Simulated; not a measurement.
**C2H2BF (SMILES C#CBF) at RPA@PBE0/6-311+G(d,p)**

Aim: the vertical electron affinity of C2H2BF at RPA@PBE0/6-311+G**, from 2 runs. 

Program for the calculation: unnamed code.

68 further runs of the same task are left out: 68 set aside as unsound or not needed. Runs told in other sessions of the task aren't counted.

### 1 The system as given

The species is C2H2BF (6 atoms), meant as a singlet with charge 0. SMILES: `C#CBF`. The coordinates come from a PBE0-D4/def2-TZVP relaxation.

Bond lengths: C1–C2 1.206 Å, C2–B3 1.520 Å, B3–F4 1.320 Å, C1–H5 1.066 Å, B3–H6 1.195 Å. Angles: C1–C2–B3 177.2°, C2–B3–F4 119.6°, C2–C1–H5 179.5°, C2–B3–H6 122.2°, F4–B3–H6 118.2°.

### 2 The energy at RPA@PBE0/6-311+G(d,p)

The input, run.yaml:

```yaml
crystal:
  periodic: [false, false, false]
  atoms:
    - symbol: C
      position_ang: [-0.021100, 0.988400, -1.258500]
    - symbol: C
      position_ang: [0.000900, 0.222400, -0.327200]
    - symbol: B
      position_ang: [0.026000, -0.684600, 0.891800]
    - symbol: F
      position_ang: [0.064900, -1.994400, 0.729000]
    - symbol: H
      position_ang: [-0.040400, 1.658500, -2.087600]
    - symbol: H
      position_ang: [0.011700, -0.254300, 2.006400]
basis:
  gaussian: {orbitals: 6-311+G_st__st_.json}
accuracy: high
hamiltonian: {xc: pbe0}
correlation: {method: rpa, frozen_orbitals: {B: 1, C: 1, F: 1, H: 0}}
```

The basis set 6-311+G** is read from a file made from the Basis Set Exchange's data (not shown).

Launch:

```console
$ dft run run.yaml --threads 1 --pin off --max-ram 2610MiB --events-out events.jsonl --progress --plain --runs-dir runs
```

Output:

```text
Warning: RAYON_NUM_THREADS=1 ignored (pool sized by the plan → 1); use --threads N
Functional definition: PBE0
  name "PBE0"
  parameter a = 0.25
  parameter kappa = 0.804
  parameter beta = 0.06672455060314922
  exchange = (1 - a)*pbe_x(kappa = kappa, mu = beta*pi^2/3) + a*exact_x
  correlation = pbe_c(beta = beta)
1770 factors; integrals over basis functions are off by at most 3.4e-9 eV
mean field evaluation 1: about -5489.5722 eV, gradient 4.7e1 eV
mean field evaluation 2: about -5489.5739 eV, gradient 4.7e1 eV
mean field evaluation 4: about -5494.2199 eV, gradient 8.9e0 eV
mean field evaluation 8: about -5494.3875 eV, gradient 3.6e-1 eV
mean field evaluation 16: about -5494.3877 eV, gradient 7.9e-6 eV
mean field -5494.38769181 eV, -201.9150234442 hartree, gradient 8.9e-8 eV, S^2 0.000000; 0 other end points of the search recorded, 0 dependent functions left out
4 core orbitals not correlated: weight in the atoms' cores, before any rotation towards them, 1.000 or more for the frozen orbitals, at most 0.000 for the correlated occupied ones
reference -5470.92439147 eV, -201.0527630608 hartree; 10, 10 occupied and 86, 86 virtual orbitals, 1770 factors
Total energy: -5492.10141659 eV, -201.8310043797 hartree
```

Run time: 9.9 s. Hardware: 1 thread of Arm Neoverse V1, shared host; peak memory 0.33 GiB.

### 3 The doublet anion

The input, input.yaml:

```yaml
crystal:
  periodic: [false, false, false]
  atoms:
    - symbol: C
      position_ang: [-0.021100, 0.988400, -1.258500]
    - symbol: C
      position_ang: [0.000900, 0.222400, -0.327200]
    - symbol: B
      position_ang: [0.026000, -0.684600, 0.891800]
    - symbol: F
      position_ang: [0.064900, -1.994400, 0.729000]
    - symbol: H
      position_ang: [-0.040400, 1.658500, -2.087600]
    - symbol: H
      position_ang: [0.011700, -0.254300, 2.006400]
basis:
  gaussian: {orbitals: 6-311+G_st__st_.json}
total_charge: -1
magnetization: {spin_polarized: true, initial_magnetization: 1}
hamiltonian: {xc: pbe0}
correlation: {method: rpa, frozen_orbitals: {B: 1, C: 1, F: 1, H: 0}}
accuracy: high
```

The basis set 6-311+G** is read from a file made from the Basis Set Exchange's data (not shown).

Launch:

```console
$ dft run input.yaml --threads 1 --pin off --max-ram 2610MiB --events-out events.jsonl --progress --plain --runs-dir runs
```

Output (excerpt; [...] marks lines left out):

```text
Warning: RAYON_NUM_THREADS=1 ignored (pool sized by the plan → 1); use --threads N
Functional definition: PBE0
  name "PBE0"
[...]
1770 factors; integrals over basis functions are off by at most 3.4e-9 eV
[...]
mean field -5494.37693114 eV, -201.9146279970 hartree, gradient 2.6e-8 eV, S^2 0.758273; 5 other end points of the search recorded, 0 dependent functions left out
4 core orbitals not correlated: weight in the atoms' cores, before any rotation towards them, 1.000 or more for the frozen orbitals, at most 0.000 for the correlated occupied ones
reference -5470.06285613 eV, -201.0211022208 hartree; 11, 10 occupied and 85, 86 virtual orbitals, 1770 factors
Total energy: -5491.74072692 eV, -201.8177492786 hartree
```

Wall time 29 s (1 thread of Arm Neoverse V1, shared host); peak memory 0.46 GiB.

### 4 Outcome

At RPA@PBE0/6-311+G**, 4 core orbitals frozen:

| quantity | value |
| --- | --- |
| singlet C2H2BF: total energy | -201.83100 Eh |
| singlet C2H2BF: RPA correlation energy (valence) | -778.2 mEh |
| doublet anion: total energy | -201.81775 Eh |
| doublet anion: RPA correlation energy (valence) | -796.6 mEh |
| doublet anion: ⟨S²⟩ of the reference determinant | 0.758 |
| vertical electron affinity (to the doublet anion) | -0.361 eV |

**Reading.** The anion lies 0.36 eV (34.8 kJ/mol) above the neutral: the electron isn't bound at this level, and such a value depends on the basis.
